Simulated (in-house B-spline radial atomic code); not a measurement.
# Mt⁹⁺: density, ELF and screening along the radius

How do the shells of Mt⁹⁺ show in real space, and how much do the settings move them?

Method: several methods, spin-polarised, as named in each step; spherical all-electron atom at the radial basis limit. Code: in-house B-spline radial atomic code version 1.

## 1. What is computed

* element: meitnerium (Z = 109)
* charge: +9
* electrons: 100
* configuration: [Rn] 5f14
* nucleus: point (non-relativistic runs) or finite (X2C runs)

The outer shells:

[Rn] 5f14
```
[Rn] core
5f [↑↓][↑↓][↑↓][↑↓][↑↓][↑↓][↑↓]
```

Where spins are not typed, each open shell is filled with up spins first.

## 2. B97-1, non-rel.

The run's settings:

```ini
Z = 109
electrons = 100.0
configuration = [Rn] 5f14
hamiltonian = nr
method = b97_1
spin_polarised = True
```

Command:

```
> python run_scf.py task.json out
```

The settings of every run stand in task.json; they run in order.

Results of the run (chosen fields of its result record, rounded):

```text
{
  "status": "converged",
  "scf [iteration, energy, orbital gradient]": [
    [1, -38295.1810477, 1.53],
    [2, -38330.8167179, 1.45],
    [3, -38369.9137492, 0.329],
    [4, -38371.3212421, 0.1],
    [5, -38371.3969605, 0.0264],
    [6, -38371.4057711, 0.0104],
    [7, -38371.4076719, 0.000622],
    [8, -38371.4076787, 8.98e-05],
    [9, -38371.4076789, 1.98e-06],
    [10, -38371.4076789, 3.79e-08]
  ],
  "energy [hartree]": {"total": -38371.4076789, "kinetic": 38364.6436539, "nuclear": -90524.8188891, "coulomb": 14359.654898, "exact_exchange": -118.767624209, "xc": -452.11971747},
  "orbitals [hartree, bohr; up spins, the down spins are equal]": [
    ["name", "occ", "eps", "<r>", "<r^2>", "<1/r>", "r_max", "density_at_nucleus", "spin_orbit_zeta"],
    ["1s up", 1.0, -5260.7154, 0.013857, 0.00025644, 108.43, 0.0092067, 408020.0, "-"],
    ["2s up", 1.0, -950.00366, 0.057632, 0.0038879, 25.902, 0.04958, 46513.0, "-"],
    ["2p up", 3.0, -924.23594, 0.048512, 0.0028429, 25.951, 0.038298, "-", 135.79],
    ["3s up", 1.0, -257.49674, 0.14164, 0.02283, 10.357, 0.13261, 11111.0, "-"],
    ["3p up", 3.0, -244.4181, 0.13379, 0.020663, 10.33, 0.12382, "-", 31.802],
    ["3d up", 5.0, -220.05316, 0.11516, 0.015395, 10.3, 0.095816, "-", 5.4712],
    ["4s up", 1.0, -74.993432, 0.29338, 0.096676, 4.8538, 0.28294, 3203.9, "-"],
    ["4p up", 3.0, -68.58409, 0.29047, 0.095428, 4.7872, 0.27845, "-", 8.9139],
    ["4d up", 5.0, -56.566633, 0.28186, 0.09097, 4.661, 0.26435, "-", 1.4323],
    ["5s up", 1.0, -21.381499, 0.5777, 0.37225, 2.3755, 0.55654, 922.28, "-"],
    ["5p up", 3.0, -18.60397, 0.59269, 0.3934, 2.292, 0.56604, "-", 2.4459],
    ["4f up", 7.0, -39.650173, 0.26057, 0.078078, 4.4778, 0.21719, "-", 0.33625],
    ["5d up", 5.0, -13.575389, 0.62928, 0.44764, 2.1123, 0.5867, "-", 0.34707],
    ["6s up", 1.0, -6.9410167, 1.1857, 1.5554, 1.0982, 1.1235, 211.61, "-"],
    ["6p up", 3.0, -5.964623, 1.2634, 1.7692, 1.024, 1.1875, "-", 0.51846],
    ["5f up", 7.0, -7.1979921, 0.72884, 0.6142, 1.767, 0.63319, "-", 0.058643]
  ],
  "sum_r [bohr^k]": {"-1": 830.5029, "1": 42.62793, "2": 33.02385},
  "density_at_nucleus [bohr^-3]": 939970.6,
  "spin_density_at_nucleus [bohr^-3]": 0.0,
  "mass_velocity [hartree]": -12313.39,
  "darwin [hartree]": 8570.207,
  "radius_at_0.001 [bohr]": 2.611,
  "radius_enclosing_fraction [bohr]": {"0.5": 0.293, "0.9": 0.9612, "0.99": 1.701},
  "slater [hartree]": {
    "F0(6s up,6s up)": 0.75717,
    "F0(6s up,6s down)": 0.75717,
    "F0(6s up,6p up)": 0.73246,
    "G1(6s up,6p up)": 0.51456,
    "F0(6s up,6p down)": 0.73246,
    "F0(6s down,6s down)": 0.75717,
    "F0(6s down,6p up)": 0.73246,
    "F0(6s down,6p down)": 0.73246,
    "G1(6s down,6p down)": 0.51456,
    "F0(6p up,6p up)": 0.71074,
    "F2(6p up,6p up)": 0.39541,
    "F0(6p up,6p down)": 0.71074,
    "F2(6p up,6p down)": 0.39541,
    "F0(6p down,6p down)": 0.71074,
    "F2(6p down,6p down)": 0.39541
  }
}
```

It took 0.45 s on 1 thread, shared host.

radius_at_0.001 is where the density falls to 0.001 electrons per bohr³.

Fields along the radius, from the same record (one point in 2):

```csv
r (bohr),4πr²n (1/bohr),ELF,screened charge r·V (e),reduced gradient s
0.00241,40.59,0.9982,107.0,0.4271
0.00371,72.57,0.9961,106.0,0.4666
0.00569,111.6,0.9878,104.5,0.5291
0.00875,139.7,0.9352,102.3,0.6197
0.0134,138.7,0.6266,99.24,0.6705
0.0206,137.9,0.3388,94.95,0.4300
0.0317,186.2,0.6180,89.02,0.2676
0.0487,205.0,0.6252,81.28,0.4018
0.0748,186.7,0.4072,71.66,0.2667
0.115,208.8,0.6537,60.17,0.3110
0.177,153.8,0.3683,47.71,0.2526
0.271,153.3,0.7101,35.39,0.3524
0.417,64.68,0.2550,24.89,0.3032
0.640,65.09,0.6954,16.06,0.3641
0.984,23.77,0.3852,11.11,0.5717
1.51,7.008,0.6573,9.266,1.093
2.32,0.3270,0.1392,9.005,5.064
3.57,0.0006386,0.00008,9.000,60.35
```

## 3. HSE06, non-rel.

The run's settings:

```ini
Z = 109
electrons = 100.0
configuration = [Rn] 5f14
hamiltonian = nr
method = hse06
spin_polarised = True
```

Results of the run:

```text
{
  "status": "converged",
  "scf [iteration, energy, orbital gradient]": [
    [1, -38294.4407503, 1.55],
    [2, -38330.8629174, 1.45],
    [3, -38369.1740725, 0.324],
    [4, -38370.6163566, 0.096],
    [5, -38370.6897995, 0.0272],
    [6, -38370.6994183, 0.0102],
    [7, -38370.7014866, 0.00043],
    [8, -38370.7014896, 8.72e-05],
    [9, -38370.7014897, 2.63e-06],
    [10, -38370.7014897, 2.06e-08]
  ],
  "energy [hartree]": {"total": -38370.7014898, "kinetic": 38364.5275477, "nuclear": -90524.3048077, "coulomb": 14359.2708399, "exact_exchange": -139.84833338, "xc": -430.346736235},
  "orbitals [hartree, bohr; up spins, the down spins are equal]": [
    ["name", "occ", "eps", "<r>"],
    ["1s up", 1.0, -5262.0894, 0.013857],
    ["2s up", 1.0, -950.49187, 0.05763],
    ["2p up", 3.0, -924.64853, 0.048513],
    ["3s up", 1.0, -257.74041, 0.14162],
    ["3p up", 3.0, -244.63089, 0.13378],
    ["3d up", 5.0, -220.22091, 0.11517],
    ["4s up", 1.0, -75.137594, 0.29318],
    ["4p up", 3.0, -68.708249, 0.2903],
    ["4d up", 5.0, -56.657273, 0.28174],
    ["5s up", 1.0, -21.466933, 0.57772],
    ["5p up", 3.0, -18.676926, 0.5927],
    ["4f up", 7.0, -39.70307, 0.26051],
    ["5d up", 5.0, -13.624244, 0.62927],
    ["6s up", 1.0, -6.9422219, 1.1873],
    ["6p up", 3.0, -5.9594338, 1.2653],
    ["5f up", 7.0, -7.2133651, 0.72834]
  ],
  "sum_r [bohr^k]": {"-1": 830.4982, "1": 42.63173, "2": 33.03918}
}
```

Run time: 1.6 s. Hardware: 1 thread, shared host.

The record's radial tables, every 4th point:

```csv
r (bohr),4πr²n (1/bohr),ELF,screened charge r·V (e),reduced gradient s
0.00241,40.59,0.9982,107.0,0.4271
0.00570,111.8,0.9877,104.5,0.5295
0.0134,138.7,0.6266,99.24,0.6706
0.0317,186.2,0.6181,89.02,0.2675
0.0749,186.7,0.4076,71.62,0.2659
0.177,153.7,0.3679,47.71,0.2525
0.417,64.50,0.2534,24.89,0.3032
0.985,23.65,0.3837,11.10,0.5733
2.33,0.3155,0.1355,9.005,5.144
```

## 4. LDA (VWN5), X2C

The run's settings:

```ini
Z = 109
electrons = 100.0
configuration = [Rn] 5f14
hamiltonian = x2c
method = lda,vwn
spin_polarised = True
nucleus = fermi
rms_radius = 6.019619753085271
mass_number = 277
atomic_mass = 277.153525
speed_of_light = 137.035999084
```

Results of the run:

```text
{
  "status": "converged",
  "scf [iteration, energy, orbital gradient]": [
    [1, -43594.1098112, 2.87],
    [2, -43621.2418281, 1.11],
    [3, -43641.5551657, 0.259],
    [4, -43642.3104296, 0.0796],
    [5, -43642.3828775, 0.0305],
    [6, -43642.3912072, 0.00379],
    [7, -43642.3913034, 0.00188],
    [8, -43642.391383, 8.47e-05],
    [9, -43642.3913831, 9.46e-07]
  ],
  "energy [hartree]": {"total": -43642.3913831, "kinetic": 60483.4836081, "nuclear": -118822.938434, "coulomb": 15346.8259904, "xc": -649.762547706},
  "orbitals [hartree, bohr; up spins, the down spins are equal]": [
    ["name", "occ", "eps", "<r>"],
    ["1s up", 1.0, -6517.5451, 0.0092985],
    ["2s up", 1.0, -1311.4935, 0.042147],
    ["2p up", 3.0, -1022.2866, 0.04189],
    ["3s up", 1.0, -352.07244, 0.11206],
    ["3p up", 3.0, -274.33748, 0.11986],
    ["3d up", 5.0, -217.89251, 0.11185],
    ["4s up", 1.0, -102.10017, 0.24087],
    ["4p up", 3.0, -76.752209, 0.26609],
    ["4d up", 5.0, -55.605148, 0.27714],
    ["5s up", 1.0, -29.032685, 0.47894],
    ["5p up", 3.0, -20.576142, 0.54673],
    ["4f up", 7.0, -36.485245, 0.2643],
    ["5d up", 5.0, -13.053868, 0.62491],
    ["6s up", 1.0, -8.6155683, 0.98474],
    ["6p up", 3.0, -6.3077131, 1.1807],
    ["5f up", 7.0, -6.4043969, 0.76263]
  ],
  "sum_r [bohr^k]": {"-1": 1179.113, "1": 41.18375, "2": 30.78457}
}
```

Wall time 0.33 s (1 thread, shared host).

Fields along the radius, from the same record (one point in 4):

```csv
r (bohr),4πr²n (1/bohr),ELF,screened charge r·V (e),reduced gradient s
0.00237,167.5,0.9979,106.5,0.8038
0.00556,188.7,0.9462,103.7,0.8149
0.0131,143.2,0.3072,98.28,0.5832
0.0306,227.2,0.7543,88.10,0.3764
0.0719,195.9,0.4752,71.27,0.1926
0.169,151.1,0.3629,48.10,0.2106
0.396,69.70,0.2986,25.50,0.3466
0.929,29.77,0.4947,11.23,0.5226
2.18,0.3525,0.06351,9.006,4.997
```

## 5. PBE, X2C

The settings differ from step 4 so:

```diff
@@ -4,3 +4,3 @@
 hamiltonian = x2c
-method = lda,vwn
+method = pbe,pbe
 spin_polarised = True
```

Results of the run:

```text
{
  "status": "converged",
  "scf [iteration, energy, orbital gradient]": [
    [1, -43619.8822995, 2.82],
    [2, -43647.0916382, 1.11],
    [3, -43667.2674902, 0.256],
    [4, -43668.0117875, 0.0762],
    [5, -43668.080313, 0.0295],
    [6, -43668.0882892, 0.00381],
    [7, -43668.0884003, 0.00184],
    [8, -43668.0884774, 7.87e-05],
    [9, -43668.0884775, 1.15e-06],
    [10, -43668.0884775, 2.61e-08]
  ],
  "energy [hartree]": {"total": -43668.0884775, "kinetic": 60570.3903285, "nuclear": -118911.932599, "coulomb": 15349.2051312, "xc": -675.751338583},
  "orbitals [hartree, bohr; up spins, the down spins are equal]": [
    ["name", "occ", "eps", "<r>"],
    ["1s up", 1.0, -6523.7467, 0.009288],
    ["2s up", 1.0, -1312.7168, 0.042111],
    ["2p up", 3.0, -1022.4616, 0.041881],
    ["3s up", 1.0, -352.40111, 0.11197],
    ["3p up", 3.0, -274.38337, 0.11982],
    ["3d up", 5.0, -217.87562, 0.11184],
    ["4s up", 1.0, -102.21908, 0.24069],
    ["4p up", 3.0, -76.785316, 0.2659],
    ["4d up", 5.0, -55.598942, 0.27699],
    ["5s up", 1.0, -29.026862, 0.47922],
    ["5p up", 3.0, -20.577743, 0.54695],
    ["4f up", 7.0, -36.460874, 0.26423],
    ["5d up", 5.0, -13.053723, 0.62493],
    ["6s up", 1.0, -8.5986312, 0.98441],
    ["6p up", 3.0, -6.2884443, 1.1807],
    ["5f up", 7.0, -6.3956734, 0.76227]
  ],
  "sum_r [bohr^k]": {"-1": 1180.2, "1": 41.17528, "2": 30.76928}
}
```

It took 0.35 s on 1 thread, shared host.

Fields along the radius, from the same record (one point in 4):

```csv
r (bohr),4πr²n (1/bohr),ELF,screened charge r·V (e),reduced gradient s
0.00237,167.9,0.9979,106.5,0.8041
0.00556,188.8,0.9461,103.7,0.8155
0.0131,143.2,0.3066,98.27,0.5828
0.0306,227.3,0.7545,88.10,0.3766
0.0719,196.0,0.4755,71.26,0.1921
0.169,151.0,0.3626,48.10,0.2100
0.396,69.53,0.2974,25.50,0.3466
0.929,29.77,0.4945,11.23,0.5226
2.18,0.3558,0.06467,9.006,4.939
```

## 6. The runs side by side

| run | total energy (hartree) | highest level (eV) | radius holding 50 / 90 / 99 % (bohr) | radius at n = 0.001 (bohr) | ELF minima on the full grid (bohr) |
| --- | --- | --- | --- | --- | --- |
| B97-1, non-rel. | -38371.4077 | -162.31 | 0.293 / 0.961 / 1.70 | 2.61 | 0.021, 0.075, 0.18, 0.42, 0.98 |
| HSE06, non-rel. | -38370.7015 | -162.16 | 0.293 / 0.961 / 1.70 | 2.61 | 0.021, 0.075, 0.18, 0.42, 0.98 |
| LDA (VWN5), X2C | -43642.3914 | -171.64 | 0.283 / 0.944 / 1.60 | 2.49 | 0.013, 0.058, 0.17, 0.40, 0.93 |
| PBE, X2C | -43668.0885 | -171.12 | 0.283 / 0.943 / 1.60 | 2.50 | 0.013, 0.058, 0.17, 0.40, 0.93 |

What this shows: In the first run ELF has 5 minima on the grid, which mark the borders between shells. On the record's full grid the screened charge (r times the electrostatic potential) falls from 108.8 near the nucleus to 9.00 at 4.4 bohr; far out it tends to the net charge, 9. The radius that holds 99 % of the electrons runs from 1.60 bohr (PBE, X2C) to 1.70 bohr (HSE06, non-rel.). The grid is coarse (about 24 % a step), so the places of minima are rough. For X2C runs ELF uses the non-relativistic kinetic energy density, and the fields carry no picture-change correction.
